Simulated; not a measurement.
# CdTe (CsCl type): Wannier runs under varied settings

Which of these Wannier inputs for CdTe (CsCl type) end well? Each is run as it stands.

Computed with an electronic-structure code (plane waves, PAW; the settings change from run to run, as each input shows, unless a step's input says otherwise).

## Step 1: The starting structure

The structure is cubic, space group Pm-3m (No. 221). The conventional cell has a = 3.761 Å, b = 3.761 Å, c = 3.761 Å, α = 90.00°, β = 90.00°, γ = 90.00°. Cd (site symmetry m-3m) is surrounded by 8 Te at 3.26 Å. Te (site symmetry m-3m) has 8 Cd at 3.26 Å as nearest neighbours.

Structure file:

```cif
data_structure
_symmetry_space_group_name_H-M 'P 1'
_symmetry_Int_Tables_number 1
_cell_length_a 3.7611
_cell_length_b 3.7611
_cell_length_c 3.7611
_cell_angle_alpha 90.000
_cell_angle_beta 90.000
_cell_angle_gamma 90.000
_cell_volume 53.20
loop_
_atom_site_label
_atom_site_type_symbol
_atom_site_fract_x
_atom_site_fract_y
_atom_site_fract_z
_atom_site_occupancy
Cd1 Cd 0.00000 0.00000 0.00000 1
Te1 Te 0.50000 0.50000 0.50000 1
```

The cell was relaxed beforehand with r2SCAN; those runs aren't shown.

## Step 2: Run 1

The input, input.yaml:

```yaml
crystal:
  lattice:
    - [3.7610754505, 0.0, 0.0]
    - [0.0, 3.7610754505, 0.0]
    - [0.0, 0.0, 3.7610754505]
  atoms:
    - { symbol: Cd, position: [0.0, 0.0, 0.0] }
    - { symbol: Te, position: [0.5, 0.5, 0.5] }
kpoints:
  mp_grid: { grid: [6, 6, 6] }
  band_path:
    path:
      - [[0.0, 0.0, 0.0], [-9.008822214751e-53, 0.5, -8.376299919453e-70], [0.5, 0.5, -1.706896488999e-35], [0.0, 0.0, 0.0], [0.5, 0.5, 0.5], [-9.008822214751e-53, 0.5, -8.376299919453e-70]]
      - [[0.5, 0.5, 0.5], [0.5, 0.5, -1.706896488999e-35]]
    npoints: 10
hamiltonian:
  xc: pbe
scf:
  occupations: { method: fermi_dirac, width: 0.02 }
  n_extra_bands: 6
output:
  forces: false
  stress: false
  eigenvalues: true
  wannier:
    kmesh: [4, 4, 4]
    projections: [{ species: Si, l: p }]
    minimise: true
    write_hr: true
    conv_tol: 1.0e-08
    max_iter: 1000
```

Run with:

```bash
$ dft run input.yaml --threads 4 --pin off --max-ram 3686MiB --backend cpu --events-out ev --progress --plain --runs-dir out
```

Standard output:

```text
Error: inconsistent input (output.wannier.projections[].species, crystal.atoms): output.wannier: Si is not a species of this cell
```

It took 0.07 s on 4 threads of Arm Neoverse N1, shared host; peak memory 0.078 GiB.

**Diagnosis.** Refused before any calculation. The projections name an element that isn't in the cell. Fix: name an element of the cell.

## Step 3: Run 2

input.yaml: that of step 2 with these lines changed.

```diff
@@ -26,3 +26,3 @@
     kmesh: [4, 4, 4]
-    projections: [{ species: Si, l: p }]
+    projections: [{ species: Te, l: p, shell: 5 }]
     minimise: true
@@ -31 +31,2 @@
     max_iter: 1000
+    disentanglement: { window: [-12.37, 26.01], frozen_window: [8.35, 11.57] }
```

Run with:

```bash
$ dft run input.yaml --threads 4 --pin off --max-ram 3686MiB --backend cpu --events-out ev --progress --plain --runs-dir out
```

Standard output:

```text
Warning: RAYON_NUM_THREADS=4 ignored (pool sized by the plan → 4); use --threads N
scf.n_extra_bands = 6 over 18 filled bands (N_el = 36.0): the run solves 24 bands
Engine: dft, aarch64-unknown-linux-gnu
Pseudopotentials: kind: paw
Pseudopotential: Cd, paw, valence charge 20, recommended cutoff 420 eV (normal), Cd.paw
Pseudopotential: Te, paw, valence charge 16, recommended cutoff 420 eV (normal), Te.paw
Functional definition: PBE
  parameter kappa = 0.804
  parameter beta = 0.06672455060314922
  exchange = pbe_x(kappa = kappa, mu = beta*pi^2/3)
  correlation = pbe_c(beta = beta)
Crystal: 2 atoms, lattice volume = 53.203 Å³
Basis set: ecut = 420 eV, 1021 PW (Γ)
Bands: 24, of which v1, the nominal top of the filled ones, is band 18 counted from 1 (17 counted from 0)
Symmetry: 48 space group operations
Space group: Pm-3m (ITA 221), of the structure as read, at distance tolerance 3.8e-5 Å
k-points: 20 of 216
Non-local potential: Cd, projectors of the file, l = 0: 3, l = 1: 2, l = 2: 2, l = 3: 1
Non-local potential: Te, projectors of the file, l = 0: 2, l = 1: 2, l = 2: 2, l = 3: 2
PAW form: soft (Blöchl's): semilocal exchange-correlation on the pseudo side does not see the compensation charge
PAW one-centre angular grid: Cd, 590 points (default); XC on 64 Gauss nodes
PAW one-centre angular grid: Te, 590 points (default); XC on 64 Gauss nodes
Initial density: superposition of atomic densities (neutral atoms: chi_scale 0, normalization atom), corrected by the library's trained network
Initial wavefunctions: pseudopotential atomic-orbital guess
Functional: x = pbe(κ = 0.804, μ = 0.2195149727645171), c = pbe(β = 0.06672455060314922)
SCF iter   1: F=—  HF=-15234.299737 eV  |F-HF|=—  |Δ(HF+E_count)|=         —  Δρ=1.58e-3  dr2=1.40e-3  ethr=1.77e-3  ⟨swp⟩=6.3  Hψ=2349  notcnv=0  defer=1
preconditioner: auto → Resta (q_TF=auto, 2.556 Å⁻¹)  ε∞=3.9  [insulator: Δε(μ)=0.144 eV  Ē_g=12.780 eV  σ=0.020 eV  W_gap=0.79  n_scr=18 (ndim 8)  ℏωp=21.6 eV  f_vac=0.000  D(μ)=1.86/eV (n_scr^D=18)  ε∞_Penn≈3.9]
SCF iter   2: F=—  HF=-15234.299549 eV  |F-HF|=—  |Δ(HF+E_count)|=   1.88e-4  Δρ=8.31e-4  dr2=3.87e-4  ethr=3.89e-6  ⟨swp⟩=2.2  Hψ=858  notcnv=0  defer=18
SCF iter   3: F=—  HF=-15234.299572 eV  |F-HF|=—  |Δ(HF+E_count)|=   2.34e-5  Δρ=1.82e-4  dr2=1.08e-5  ethr=1.07e-6  ⟨swp⟩=2.0  Hψ=618  notcnv=0  defer=18
SCF iter   4: F=—  HF=-15234.299578 eV  |F-HF|=—  |Δ(HF+E_count)|=   5.17e-6  Δρ=5.57e-5  dr2=1.34e-6  ethr=3.01e-8  ⟨swp⟩=2.1  Hψ=779  notcnv=0  defer=18
SCF iter   5: F=—  HF=-15234.299579 eV  |F-HF|=—  |Δ(HF+E_count)|=   9.50e-7  Δρ=1.56e-5  dr2=1.15e-7  ethr=3.71e-9  ⟨swp⟩=2.0  Hψ=604  notcnv=0  defer=18
SCF iter   6: F=-15234.299579 eV  HF=-15234.299579 eV  |F-HF|=1.19e-9  |Δ(HF+E_count)|=   5.63e-8  Δρ=2.52e-6  dr2=2.39e-9  ethr=2.78e-10  ⟨swp⟩=6.8  Hψ=1647  notcnv=0
SCF 1 converged in 6 iterations: F = -15234.299579 eV  dr2 = 2.39e-9
NSCF: frozen V_eff on 62 k-points
NSCF: frozen V_eff on 13 k-points
the Wannier pass solved 13 of the 64 points of its mesh, and has the states at the others by symmetry: states obtained by the crystal's operations at points that were solved too leave a residual of 4.31e-13 eV (read by the count's bands and the next), within 4.17e-6 eV
NSCF: frozen V_eff on 13 k-points
the Wannier pass solved 13 of the 64 points of its mesh, and has the states at the others by symmetry: states obtained by the crystal's operations at points that were solved too leave a residual of 3.54e-13 eV (read by the count's bands and the next), within 4.17e-6 eV
NSCF: frozen V_eff on 13 k-points
the Wannier pass solved 13 of the 64 points of its mesh, and has the states at the others by symmetry: states obtained by the crystal's operations at points that were solved too leave a residual of 5.64e-13 eV (read by the count's bands and the next), within 4.17e-6 eV
NSCF: frozen V_eff on 13 k-points
the Wannier pass solved 13 of the 64 points of its mesh, and has the states at the others by symmetry: states obtained by the crystal's operations at points that were solved too leave a residual of 3.93e-13 eV (read by the count's bands and the next), within 4.17e-6 eV
SCF converged after 6 iterations
Free energy (F): -15234.299579 eV
Harris-Foulkes:  -15234.299579 eV  (|F-HF|=1.19e-9)
Internal energy: -15234.297247 eV  (E = F + TS)
E sigma→0 (E₀):  -15234.298413 eV
Entropy (-TS):   -0.002332 eV (-1.166 meV/atom)
Fermi energy:    11.529895 eV
--- Per-component energies (eV) ---
  E_band       = -662.228260
  E_kinetic    = 685.248504
  E_local      = -4276.475415  (includes V_loc(G=0)·N_el)
  E_nonlocal   = -277.173807
  E_hartree    = 2226.035572
  E_xc         = -300.694224
  E_vxc        = -325.311940  (∫ρ·V_xc dr)
  E_paw        = -8745.723046  (= ΣΔE_a)
  E_vpaw       = -920.585826  (= ΣTr[D̂ρ^β])
  E_aug_tail   = -0.000198  (compensation charges beyond the density's cutoff)
  E_ewald      = -4545.514634
  E_smearing   = -0.002332  (= −TS)
  E_closure    = 0.000000  (closes the sum)
  Σ components = -15234.299579   (vs F -15234.299579, Δ=0.00e0)
--- Band table (eV; the first three rows and the last of 20) ---
  k-point 0: bands = ["-90.9484", "-52.0111", "-52.0111", "-52.0111", "-25.3654", "-25.3654", "-25.3578", "-25.3578", "-25.3578", "-0.8257", "2.9511", "2.9511", "3.2228", "3.2228", "3.2228", "10.3853", "10.4753", "10.4753", "10.4753", "16.4049", "16.4049", "20.9979", "20.9979", "20.9979"]
  k-point 1: bands = ["-90.9483", "-52.0114", "-52.0110", "-52.0110", "-25.3653", "-25.3632", "-25.3583", "-25.3583", "-25.3578", "-0.6250", "2.9585", "2.9948", "3.1838", "3.1838", "3.2249", "8.2240", "10.7502", "10.7502", "12.0032", "16.5658", "17.5691", "19.7264", "19.7264", "19.8477"]
  k-point 2: bands = ["-90.9483", "-52.0120", "-52.0110", "-52.0110", "-25.3652", "-25.3594", "-25.3594", "-25.3589", "-25.3577", "-0.1351", "2.9734", "3.0579", "3.1086", "3.1086", "3.2292", "6.3089", "11.4135", "11.4135", "13.1582", "16.6245", "16.9914", "17.7807", "17.7807", "20.9961"]
  k-point 19: bands = ["-90.9483", "-52.0122", "-52.0122", "-52.0122", "-25.3619", "-25.3619", "-25.3619", "-25.3521", "-25.3521", "1.6822", "2.8302", "2.8302", "2.8302", "3.3591", "3.3591", "9.1961", "9.1961", "9.1961", "11.9236", "12.3933", "12.3933", "12.3933", "27.6883", "27.6883"]
WARN: one of the run's output files is refused, and neither it nor the files that depend on it are written in full: <dir> frozen window holds 4 > num_wann = 3 bands at ik = 0 (ik counts from 0, the k-points of the .win, .mmn and .eig files from 1)
Error: frozen window holds 4 > num_wann = 3 bands at ik = 0 (ik counts from 0, the k-points of the .win, .mmn and .eig files from 1)
```

It took 5 s on 4 threads of Arm Neoverse N1, shared host; peak memory 0.34 GiB.

What is wrong: It ended in an error. The frozen window holds more states than there are functions. Fix: project on all shells that make up the frozen bands, or narrow the frozen window.

## Step 4: Summary

| run | settings | ended | fault | time |
| --- | --- | --- | --- | --- |
| 1 | PBE, 0 functions, 4×4×4 | refused | the projections name an element that isn't in the cell | 0.07 s |
| 2 | PBE, 3 functions, 4×4×4, window -12.37 to 26.01 eV, frozen 8.35 to 11.57 eV | stopped by an error | the frozen window holds more states than there are functions | 5 s |

In words: 1 refused, 1 stopped by an error. No run passed without a fault or warning, so no result is quoted.
